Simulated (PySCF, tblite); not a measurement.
# C₃H₁₃GeO₂SbSi, a small molecule taken as a stand-in for a surface group (C site with back bonds C, C[SiH3], [GeH3]): infrared bands and NMR shifts, part 2 of 2

tblite 0.8.0 and PySCF 2.14.0. Atoms count from 0, parts from 1.

## (4) Nuclear shieldings: PBE0/def2-SVP+pcSseg-1

The job: settings as JSON, then the geometry in Å.

```
{"job": {"kind": "nmr", "xc": "PBE0", "basis": {"default": "pcSseg-1", "Sb": "def2-SVP"}}, "charge": 0, "multiplicity": 1}
C      0.187287     0.147746    -0.181559
C     -1.168424     0.335769    -0.828383
C      0.445663     1.184315     0.903031
Si    -0.783812     1.184050     2.355326
Ge     1.619706     0.272415    -1.566045
Sb     0.444226    -1.850917     0.653979
O      0.954126    -2.354599    -1.197139
O     -1.372012    -2.537432     0.441788
H     -1.244579     1.346815    -1.237603
H     -1.981902     0.197679    -0.112864
H     -1.299379    -0.365442    -1.654274
H      1.456100     1.036627     1.302027
H      0.449627     2.179230     0.439451
H     -0.185634     1.951659     3.450474
H     -1.028777    -0.194471     2.798263
H     -2.045890     1.819232     1.967042
H      2.937254    -0.243031    -1.077695
H      1.836408     1.753064    -1.804870
H      1.313263    -0.311809    -2.902834
H      1.198413    -3.268462    -1.338019
H     -1.731664    -2.282438    -0.410098
```

Level: GIAO PBE0/pcSseg-1 Sb:def2-SVP NMR shielding, scalar relativity only through core potentials, gas phase.

The program printed:

```text
coarse grid: 79896 points
cycle   1  E = -2871.1702030292  dE = -1.865e+01  |g| = 4.156e+00  |ddm| = 1.196e+01
cycle   2  E = -2729.1924009961  dE =  1.420e+02  |g| = 1.238e+01  |ddm| = 5.451e+01
cycle   3  E = -2878.0662354562  dE = -1.489e+02  |g| = 1.096e+00  |ddm| = 5.404e+01
cycle   4  E = -2878.0516565743  dE =  1.458e-02  |g| = 1.228e+00  |ddm| = 2.650e+00
cycle   5  E = -2878.3451735746  dE = -2.935e-01  |g| = 4.222e-01  |ddm| = 1.353e+00
cycle   6  E = -2878.3750593638  dE = -2.989e-02  |g| = 1.326e-01  |ddm| = 3.073e-01
cycle   7  E = -2878.3789587344  dE = -3.899e-03  |g| = 5.808e-02  |ddm| = 1.805e-01
cycle   8  E = -2878.3794584046  dE = -4.997e-04  |g| = 3.396e-02  |ddm| = 8.572e-02
cycle   9  E = -2878.3796632788  dE = -2.049e-04  |g| = 8.484e-03  |ddm| = 2.965e-02
cycle  10  E = -2878.3796775086  dE = -1.423e-05  |g| = 2.188e-03  |ddm| = 9.232e-03
cycle  11  E = -2878.3796786148  dE = -1.106e-06  |g| = 9.457e-04  |ddm| = 3.567e-03
final grid: 164888 points
cycle  12  E = -2878.3797458996  dE =  1.747e-07  |g| = 1.582e-03  |ddm| = 4.622e-03
cycle  13  E = -2878.3797444947  dE =  1.405e-06  |g| = 2.783e-03  |ddm| = 4.520e-03
cycle  14  E = -2878.3797465594  dE = -2.065e-06  |g| = 1.415e-04  |ddm| = 2.945e-03
cycle  15  E = -2878.3797465637  dE = -4.349e-09  |g| = 2.885e-05  |ddm| = 1.488e-04
cycle  16  E = -2878.3797465638  dE = -1.219e-10  |g| = 1.095e-05  |ddm| = 3.314e-05
converged SCF energy = -2878.3797465638

GIAO shielding tensors (ppm)
atom      isotropic    diamagn.    paramagn.     s11        s22        s33       span
  0 C      143.901     250.761    -106.860    106.679    154.086    170.939     64.260
  1 C      164.574     247.838     -83.264    155.871    158.166    179.685     23.815
  2 C      167.175     250.001     -82.826    150.657    161.676    189.192     38.535
  3 Si     423.604     879.736    -456.132    390.629    416.521    463.662     73.034
  4 Ge    1528.636    2755.684   -1227.048   1400.793   1490.265   1694.850    294.056
  5 Sb         nan         nan         nan        nan        nan        nan        nan
  6 O      244.898     391.994    -147.097    131.601    275.017    328.075    196.473
  7 O      251.984     392.247    -140.263    162.440    260.892    332.621    170.181
  8 H       30.129      31.543      -1.414     25.599     27.614     37.174     11.575
  9 H       29.900      32.308      -2.409     26.219     27.285     36.194      9.975
 10 H       29.896      32.212      -2.316     25.924     27.813     35.951     10.028
 11 H       30.057      32.152      -2.094     24.828     29.357     35.988     11.160
 12 H       30.283      31.698      -1.415     24.153     30.015     36.682     12.529
 13 H       27.837      28.483      -0.645     24.200     24.923     34.388     10.188
 14 H       27.809      29.461      -1.652     22.634     29.568     31.226      8.592
 15 H       27.536      29.135      -1.599     23.511     25.963     33.133      9.622
 16 H       28.033      30.281      -2.249     21.006     24.456     38.636     17.630
 17 H       28.483      30.352      -1.870     21.641     23.867     39.939     18.298
 18 H       27.618      30.102      -2.484     19.812     23.793     39.248     19.437
 19 H       29.683      33.251      -3.568     20.896     24.172     43.982     23.087
 20 H       30.033      33.284      -3.252     22.101     27.034     40.962     18.861
```

Wall time 2 min (1 thread of Arm Neoverse N1, shared host); peak memory 1.1 GiB.

The references, computed at this level on geometries of the same kind, shield at (ppm): $^{1}$H TMS 31.72, $^{13}$C TMS 186.9, $^{29}$Si TMS 349.2, $^{17}$O H2O 336.1, $^{73}$Ge GeMe4 1331. Their shielding less the atom's gives the shift. The references are single molecules in the gas phase, so shifts against H2O, NH3, PH3, H3PO4 or CFCl3 are not on the usual liquid scales and can be off by tens of ppm.

```
atoms                           environment  σ (ppm)  δ (ppm)
   C0          carbon bonded to 2 C, Ge, Sb    143.9     43.0
   C1               carbon bonded to C, 3 H    164.6     22.4
   C2           carbon bonded to C, Si, 2 H    167.2     19.8
  H15     hydrogen on a silicon bonded to C    27.54     4.18
  H18   hydrogen on a germanium bonded to C    27.62     4.10
  H14     hydrogen on a silicon bonded to C    27.81     3.91
  H13     hydrogen on a silicon bonded to C    27.84     3.88
  H16   hydrogen on a germanium bonded to C    28.03     3.68
  H17   hydrogen on a germanium bonded to C    28.48     3.23
  H19    hydrogen on an oxygen bonded to Sb    29.68     2.03
  H10      hydrogen on a carbon bonded to C    29.90     1.82
   H9      hydrogen on a carbon bonded to C    29.90     1.82
  H20    hydrogen on an oxygen bonded to Sb    30.03     1.68
  H11  hydrogen on a carbon bonded to C, Si    30.06     1.66
   H8      hydrogen on a carbon bonded to C    30.13     1.59
  H12  hydrogen on a carbon bonded to C, Si    30.28     1.43
  Si3              silicon bonded to C, 3 H    423.6    -74.4
  Ge4            germanium bonded to C, 3 H     1529     -198
   O6                oxygen bonded to Sb, H    244.9     91.2
   O7                oxygen bonded to Sb, H    252.0     84.1
```

Atoms past Kr carry core potentials, so their printed shieldings have no meaning and are left out of the table.

The run also stored atomic charges by several schemes (e):

```
atoms  Mulliken  ESP fit
   C0     -0.89     0.14
   C1     -0.17    -0.59
   C2     -0.41    -0.45
  Si3      0.47     0.24
  Ge4      0.34     0.14
  Sb5      1.02     0.41
   O6     -0.63    -0.68
   O7     -0.62    -0.57
```

Mayer bond orders: C0–C1 0.99, C0–C2 0.97, C2–Si3 0.91, C0–Ge4 0.82, C0–Sb5 0.85, Sb5–O6 0.81, Sb5–O7 0.88.

With diffuse functions Mulliken charges and Mayer bond orders lose their meaning; the other schemes are steadier.

## (5) Shielding tensors: B97-2/def2-SVP

The job, as its differences from that of step 4:

```diff
@@ -1,2 +1,2 @@
-{"job": {"kind": "nmr", "xc": "PBE0", "basis": {"default": "pcSseg-1", "Sb": "def2-SVP"}}, "charge": 0, "multiplicity": 1}
+{"job": {"kind": "nmr", "xc": "B97-2", "basis": "def2-SVP", "pop": false}, "charge": 0, "multiplicity": 1}
 C      0.187287     0.147746    -0.181559
```

With the program's defaults for keys left out, this is: GIAO B97-2/def2-SVP NMR shielding, scalar relativity only through core potentials, gas phase.

The program printed:

```text
coarse grid: 79896 points
cycle   1  E = -2872.2326402523  dE = -1.858e+01  |g| = 4.043e+00  |ddm| = 1.221e+01
cycle   2  E = -2727.3559915915  dE =  1.449e+02  |g| = 1.229e+01  |ddm| = 6.516e+01
cycle   3  E = -2879.1524779320  dE = -1.518e+02  |g| = 9.910e-01  |ddm| = 6.473e+01
cycle   4  E = -2879.1286312326  dE =  2.385e-02  |g| = 1.123e+00  |ddm| = 2.988e+00
cycle   5  E = -2879.4448842095  dE = -3.163e-01  |g| = 4.252e-01  |ddm| = 1.553e+00
cycle   6  E = -2879.4779631155  dE = -3.308e-02  |g| = 1.344e-01  |ddm| = 4.024e-01
cycle   7  E = -2879.4818620587  dE = -3.899e-03  |g| = 6.494e-02  |ddm| = 1.848e-01
cycle   8  E = -2879.4826514626  dE = -7.894e-04  |g| = 3.217e-02  |ddm| = 9.719e-02
cycle   9  E = -2879.4828556046  dE = -2.041e-04  |g| = 9.797e-03  |ddm| = 3.598e-02
cycle  10  E = -2879.4828763282  dE = -2.072e-05  |g| = 2.483e-03  |ddm| = 1.135e-02
cycle  11  E = -2879.4828779171  dE = -1.589e-06  |g| = 1.032e-03  |ddm| = 4.411e-03
final grid: 164888 points
cycle  12  E = -2879.4829583433  dE =  2.632e-07  |g| = 1.786e-03  |ddm| = 5.865e-03
cycle  13  E = -2879.4829563820  dE =  1.961e-06  |g| = 3.199e-03  |ddm| = 5.585e-03
cycle  14  E = -2879.4829592136  dE = -2.832e-06  |g| = 1.554e-04  |ddm| = 3.640e-03
cycle  15  E = -2879.4829592189  dE = -5.382e-09  |g| = 2.804e-05  |ddm| = 1.748e-04
cycle  16  E = -2879.4829592191  dE = -1.296e-10  |g| = 1.194e-05  |ddm| = 3.557e-05
converged SCF energy = -2879.4829592191

GIAO shielding tensors (ppm)
atom      isotropic    diamagn.    paramagn.     s11        s22        s33       span
  0 C      153.307     250.389     -97.082    116.752    162.489    180.682     63.930
  1 C      173.463     246.636     -73.174    166.253    167.434    186.700     20.447
  2 C      175.958     245.640     -69.682    161.574    170.851    195.450     33.875
  3 Si     484.567     880.701    -396.134    454.171    479.250    520.282     66.111
  4 Ge    1662.346    2755.583   -1093.237   1556.313   1637.203   1793.522    237.209
  5 Sb         nan         nan         nan        nan        nan        nan        nan
  6 O      250.688     390.425    -139.736    146.296    285.925    319.844    173.548
  7 O      256.390     392.573    -136.183    169.814    274.355    325.001    155.187
  8 H       30.467      32.025      -1.558     26.104     27.959     37.340     11.236
  9 H       30.295      33.530      -3.235     26.738     27.806     36.340      9.602
 10 H       30.229      32.866      -2.637     26.350     28.199     36.139      9.788
 11 H       30.413      32.109      -1.695     25.299     29.783     36.158     10.858
 12 H       30.584      31.723      -1.139     24.657     30.284     36.811     12.155
 13 H       28.086      29.133      -1.047     24.533     25.243     34.484      9.952
 14 H       28.082      30.923      -2.841     23.158     29.687     31.401      8.243
 15 H       27.828      30.342      -2.514     23.968     26.212     33.305      9.337
 16 H       28.239      30.549      -2.310     21.252     24.660     38.804     17.552
 17 H       28.643      30.651      -2.008     21.846     24.062     40.022     18.176
 18 H       27.869      30.433      -2.565     20.152     23.935     39.519     19.366
 19 H       30.176      33.187      -3.011     21.394     24.520     44.614     23.220
 20 H       30.350      33.967      -3.617     22.499     27.298     41.252     18.753
```

It took 90 s on 1 thread of Arm Neoverse N1, shared host; peak memory 1 GiB.

In short: δ C0 41.9, C1 21.7, C2 19.2, Si3 -76.3, H15 4.09, H18 4.05 ppm.

## (6) Shielding tensors: BP86/def2-SVP+6-31G*

The job, as its differences from that of step 5:

```diff
@@ -1,2 +1,2 @@
-{"job": {"kind": "nmr", "xc": "B97-2", "basis": "def2-SVP", "pop": false}, "charge": 0, "multiplicity": 1}
+{"job": {"kind": "nmr", "xc": "BP86", "basis": {"default": "6-31G*", "Sb": "def2-SVP"}, "pop": false, "scf": {"guess": "1e", "max_cycle": 74}, "iso": false}, "charge": -1, "multiplicity": 1}
 C      0.187287     0.147746    -0.181559
```

Method: BP86/6-31G* Sb:def2-SVP.

The program printed:

```text
RuntimeError: Electron number 117 and spin 0 are not consistent
Note mol.spin = 2S = Nalpha - Nbeta, not 2S+1
```

Wall time 0.06 s (1 thread of Arm Neoverse N1, shared host).

Why it failed: Charge and multiplicity don't fit the number of electrons: an even count needs an odd multiplicity, and the reverse. The remedy is to mend the charge or the multiplicity.

## (7) Run by run: NMR shifts

Shifts (ppm) of some atoms, chosen among heavy atoms and hydrogens apart, with basis size and wall time:

```
                   run    C0    C1    C2   H19    H9    Si3    O7  functions   time
PBE0/def2-SVP+pcSseg-1  43.0  22.4  19.8  2.03  1.82  -74.4  84.1        241  2 min
        B97-2/def2-SVP  41.9  21.7  19.2  1.75  1.63  -76.3  85.2        211   90 s
```

## (8) Summary of results

This closing draws on all 2 parts.

```
                                               quantity                                                                             value
              strongest single infrared mode (GFN2-xTB)                                                                          770 cm⁻¹
   $^{13}$C shifts against TMS (PBE0/def2-SVP+pcSseg-1)                                                              43.0, 22.4, 19.8 ppm
    $^{1}$H shifts against TMS (PBE0/def2-SVP+pcSseg-1)  4.18, 4.10, 3.91, 3.88, 3.68, 3.23, 2.03, 1.82, 1.82, 1.68, 1.66, 1.59, 1.43 ppm
  $^{29}$Si shifts against TMS (PBE0/def2-SVP+pcSseg-1)                                                                         -74.4 ppm
$^{73}$Ge shifts against GeMe4 (PBE0/def2-SVP+pcSseg-1)                                                                          -198 ppm
   $^{17}$O shifts against H2O (PBE0/def2-SVP+pcSseg-1)                                                                    91.2, 84.1 ppm
                              range of the shift of Si3                                                                -76.3 to -74.4 ppm
                                                   runs                                 5, of which 1 failed and 0 ended on unsound input
```

In words: No mode is imaginary at GFN2-xTB; the softest lies at 44 cm⁻¹. At PBE0/def2-SVP+pcSseg-1: The widest tensor belongs to Ge4: span 294 ppm, with a paramagnetic part of -1227 ppm. Among the atoms with a shift in every run: Across the 2 runs the shift of Si3 moves most, between -76.3 (B97-2/def2-SVP) and -74.4 ppm (PBE0/def2-SVP+pcSseg-1). Tight-binding geometries are rough for metal atoms; that holds for every run here that uses one unrelaxed. Spin-orbit coupling is left out, which matters for shieldings and couplings at and beside the heavy atoms. A capped cluster stands for the solid here, so long-range fields and strain are missing, and bands or shifts of the capping hydrogens have no counterpart in it.
